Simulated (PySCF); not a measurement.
# [F2Co(mu-NH2)2VF2]-: magnetic exchange, part 2 of 2

PySCF 2.14.0. Atoms count from 0. The steps go on from the part before.

### 6 Magnetic exchange (CoF₄H₄N₂V (-3) (sextet)): B3LYP/def2-SVP H:def2-SV(P) in water, other SCF options

Job settings and geometry (Å):

```
{"job": {"kind": "bs", "xc": "B3LYP", "basis": {"default": "def2-SVP", "H": "def2-SV(P)"}, "grid": 1, "solvent": "water", "scf": {"max_cycle": 63}}, "charge": -3, "high_spin_multiplicity": 6, "spin_sites": [[[0], 3], [[1], 2]]}
Co    -1.495800     0.000000    -0.000000
V      1.454600     0.000000    -0.000000
N      0.019100     1.275000    -0.000000
H      0.038100     1.886700    -0.816000
H      0.038100     1.886700     0.816000
N      0.019100    -1.275000     0.000000
H      0.038100    -1.886700    -0.816000
H      0.038100    -1.886700     0.816000
F     -2.548500     0.000000     1.569600
F     -2.548500    -0.000000    -1.569600
F      2.473900    -0.000000    -1.519800
F      2.473900     0.000000     1.519800
```

Level: B3LYP/def2-SVP H:def2-SV(P) high-spin and broken-symmetry single points, IEF-PCM water.

Standard output:

```text
high-spin state, multiplicity 6
final grid: 56448 points
cycle   1  E = -2811.5865537283  dE =  2.465e+01  |g| = 5.061e+00  |ddm| = 7.306e+00
cycle   2  E = -2687.5979823226  dE =  1.240e+02  |g| = 8.904e+00  |ddm| = 2.958e+01
cycle   3  E = -2820.1885170578  dE = -1.326e+02  |g| = 5.501e+00  |ddm| = 2.823e+01
cycle   4  E = -2834.0812887682  dE = -1.389e+01  |g| = 2.405e+00  |ddm| = 1.084e+01
cycle   5  E = -2817.2463373912  dE =  1.683e+01  |g| = 5.631e+00  |ddm| = 1.120e+01
cycle   6  E = -2822.2927574010  dE = -5.046e+00  |g| = 5.132e+00  |ddm| = 1.851e+00
cycle   7  E = -2822.1603128536  dE =  1.324e-01  |g| = 5.147e+00  |ddm| = 4.019e-02
cycle   8  E = -2822.2152991668  dE = -5.499e-02  |g| = 5.140e+00  |ddm| = 2.896e-02
cycle   9  E = -2821.1767314985  dE =  1.039e+00  |g| = 5.339e+00  |ddm| = 3.722e-01
cycle  10  E = -2821.6419227978  dE = -4.652e-01  |g| = 5.309e+00  |ddm| = 1.626e-01
cycle  11  E = -2834.0661524517  dE = -1.242e+01  |g| = 3.290e+00  |ddm| = 2.901e+00
cycle  12  E = -2818.2318126556  dE =  1.583e+01  |g| = 5.961e+00  |ddm| = 3.401e+00
cycle  13  E = -2826.1387243226  dE = -7.907e+00  |g| = 4.766e+00  |ddm| = 1.444e+01
cycle  14  E = -2835.9360649755  dE = -9.797e+00  |g| = 1.290e+00  |ddm| = 1.012e+01
cycle  15  E = -2820.1915811264  dE =  1.574e+01  |g| = 5.390e+00  |ddm| = 9.714e+00
cycle  16  E = -2820.3770521266  dE = -1.855e-01  |g| = 5.405e+00  |ddm| = 1.585e-01
cycle  17  E = -2820.5125831029  dE = -1.355e-01  |g| = 5.390e+00  |ddm| = 6.945e-02
cycle  18  E = -2820.7329799184  dE = -2.204e-01  |g| = 5.374e+00  |ddm| = 5.235e-02
cycle  19  E = -2820.9090943226  dE = -1.761e-01  |g| = 5.332e+00  |ddm| = 1.524e-01
cycle  20  E = -2821.3122547511  dE = -4.032e-01  |g| = 5.208e+00  |ddm| = 1.187e+00
cycle  21  E = -2819.0035026088  dE =  2.309e+00  |g| = 5.219e+00  |ddm| = 1.910e+00
cycle  22  E = -2822.4387027474  dE = -3.435e+00  |g| = 4.961e+00  |ddm| = 1.527e+00
cycle  23  E = -2745.5248648505  dE =  7.691e+01  |g| = 7.086e+00  |ddm| = 2.782e+01
cycle  24  E = -2807.3965044486  dE = -6.187e+01  |g| = 5.836e+00  |ddm| = 2.629e+01
cycle  25  E = -2835.2672189546  dE = -2.787e+01  |g| = 2.633e+00  |ddm| = 1.208e+01
cycle  26  E = -2818.7267194521  dE =  1.654e+01  |g| = 3.564e+00  |ddm| = 1.768e+01
cycle  27  E = -2834.7578554879  dE = -1.603e+01  |g| = 2.649e+00  |ddm| = 1.747e+01
cycle  28  E = -2833.1628988286  dE =  1.595e+00  |g| = 2.953e+00  |ddm| = 4.952e+00
cycle  29  E = -2832.4774811029  dE =  6.854e-01  |g| = 3.077e+00  |ddm| = 4.993e+00
cycle  30  E = -2832.0254587243  dE =  4.520e-01  |g| = 3.110e+00  |ddm| = 6.457e+00
cycle  31  E = -2831.3879659226  dE =  6.375e-01  |g| = 3.451e+00  |ddm| = 6.459e+00
cycle  32  E = -2831.3151473146  dE =  7.282e-02  |g| = 3.484e+00  |ddm| = 3.021e-01
cycle  33  E = -2831.5296333300  dE = -2.145e-01  |g| = 3.436e+00  |ddm| = 3.169e-01
cycle  34  E = -2832.2456288723  dE = -7.160e-01  |g| = 3.461e+00  |ddm| = 2.549e+00
cycle  35  E = -2809.6701030690  dE =  2.258e+01  |g| = 5.695e+00  |ddm| = 1.006e+01
cycle  36  E = -2836.9901017901  dE = -2.732e+01  |g| = 1.446e+00  |ddm| = 9.365e+00
cycle  37  E = -2837.6711570447  dE = -6.811e-01  |g| = 6.159e-01  |ddm| = 1.031e+00
cycle  38  E = -2837.7261841392  dE = -5.503e-02  |g| = 4.409e-01  |ddm| = 7.862e-01
cycle  39  E = -2837.6475247781  dE =  7.866e-02  |g| = 7.002e-01  |ddm| = 3.560e+00
cycle  40  E = -2837.7524646936  dE = -1.049e-01  |g| = 4.766e-01  |ddm| = 4.908e-01
cycle  41  E = -2837.8156938281  dE = -6.323e-02  |g| = 2.918e-01  |ddm| = 4.767e-01
cycle  42  E = -2837.8452586096  dE = -2.956e-02  |g| = 1.523e-01  |ddm| = 3.354e-01
cycle  43  E = -2837.8491920927  dE = -3.933e-03  |g| = 1.188e-01  |ddm| = 9.107e-02
cycle  44  E = -2837.8543632702  dE = -5.171e-03  |g| = 6.804e-02  |ddm| = 1.598e-01
cycle  45  E = -2837.8569910107  dE = -2.628e-03  |g| = 2.155e-02  |ddm| = 1.502e-01
cycle  46  E = -2837.8573960525  dE = -4.050e-04  |g| = 7.450e-03  |ddm| = 5.660e-02
cycle  47  E = -2837.8574933530  dE = -9.730e-05  |g| = 4.305e-03  |ddm| = 3.081e-02
cycle  48  E = -2837.8575422984  dE = -4.895e-05  |g| = 4.409e-03  |ddm| = 2.401e-02
cycle  49  E = -2837.8575771416  dE = -3.484e-05  |g| = 1.583e-03  |ddm| = 1.703e-02
cycle  50  E = -2837.8575929020  dE = -1.576e-05  |g| = 7.510e-04  |ddm| = 2.261e-02
cycle  51  E = -2837.8575932871  dE = -3.852e-07  |g| = 4.594e-04  |ddm| = 3.316e-03
cycle  52  E = -2837.8575933712  dE = -8.409e-08  |g| = 1.110e-04  |ddm| = 1.034e-03
cycle  53  E = -2837.8575933881  dE = -1.684e-08  |g| = 3.392e-05  |ddm| = 9.625e-04
cycle  54  E = -2837.8575933901  dE = -2.075e-09  |g| = 1.994e-05  |ddm| = 2.872e-04
converged SCF energy = -2837.8575933901

broken-symmetry state, M_S = 0.5, start: spins of the second site flipped
final grid: 56448 points
cycle   1  E = -2837.8585064356  dE = -5.434e-03  |g| = 1.020e-02  |ddm| = 1.886e-01
cycle   2  E = -2837.8587038294  dE = -1.974e-04  |g| = 4.773e-03  |ddm| = 4.379e-02
cycle   3  E = -2837.8587257856  dE = -2.196e-05  |g| = 4.849e-03  |ddm| = 2.082e-02
cycle   4  E = -2837.8587385444  dE = -1.276e-05  |g| = 1.926e-03  |ddm| = 9.552e-03
cycle   5  E = -2837.8587409488  dE = -2.404e-06  |g| = 8.636e-04  |ddm| = 3.502e-03
cycle   6  E = -2837.8587423082  dE = -1.359e-06  |g| = 4.628e-04  |ddm| = 5.004e-03
cycle   7  E = -2837.8587425435  dE = -2.353e-07  |g| = 2.646e-04  |ddm| = 1.114e-03
cycle   8  E = -2837.8587427807  dE = -2.372e-07  |g| = 1.333e-04  |ddm| = 2.363e-03
cycle   9  E = -2837.8587428336  dE = -5.286e-08  |g| = 7.942e-05  |ddm| = 1.075e-03
cycle  10  E = -2837.8587428554  dE = -2.180e-08  |g| = 4.595e-05  |ddm| = 9.593e-04
cycle  11  E = -2837.8587428623  dE = -6.843e-09  |g| = 2.197e-05  |ddm| = 6.503e-04
converged SCF energy = -2837.8587428623

<S^2> high spin = 8.7604, broken symmetry = 2.7455
E(HS) - E(BS) = 252.28 cm-1
J_noodleman = -42.05 cm-1
J_unprojected = -31.53 cm-1
J_yamaguchi = -41.94 cm-1
```

Wall time 37 s (1 thread of AMD EPYC 9R45, shared host); peak memory 0.73 GiB.

**Diagnosis.** The input is at fault (wrong charge), so its values are no properties of the molecule.

### 7 Spin gaps side by side

J for H = −2J S1·S2; the gap is low spin less high spin (projected; unprojected where the broken-symmetry state collapsed; or NEVPT2):

```csv
step,level,geometry,J (cm⁻¹),gap (kcal/mol),time
2,B3LYP/def2-SVP H:def2-SV(P) in water,one,-53,-1.2,23 s
3,"CASSCF and SC-NEVPT2/def2-SVP H:def2-SV(P) (5,5) in water",one,-12,-0.3,7.2 s
4,M06/def2-SVP H:def2-SV(P) in water,one,-55,-1.3,40 s
5,"CASSCF and SC-NEVPT2/def2-SVP H:def2-SV(P), X2C (5,5) in water",one,-12,-0.3,21 s
```

CASSCF times leave out a start SCF that an earlier step had already made.

### 8 Outcome

This closing draws on all 2 parts.

```
                                                                    quantity                                                                                                                  value
                J (Yamaguchi) (step 2, B3LYP/def2-SVP H:def2-SV(P) in water)                                                                                                               -53 cm⁻¹
low less high spin, projected (step 2, B3LYP/def2-SVP H:def2-SV(P) in water)                                                                                                          -1.2 kcal/mol
                                                                           J  -55 (M06/def2-SVP H:def2-SV(P) in water) to -12 cm⁻¹ (CASSCF and SC-NEVPT2/def2-SVP H:def2-SV(P), X2C (5,5) in water)
                                                                        runs                                                                                     0 failed, 1 ended on unsound input
```

**Reading.** The levels with a meaningful J put the low-spin state lower (antiferromagnetic coupling), from -55 to -12 cm⁻¹. The functionals give up to 5 times the NEVPT2 value: they tend to spread the spin over bridges and ligands, while a small active space tends to give too little.
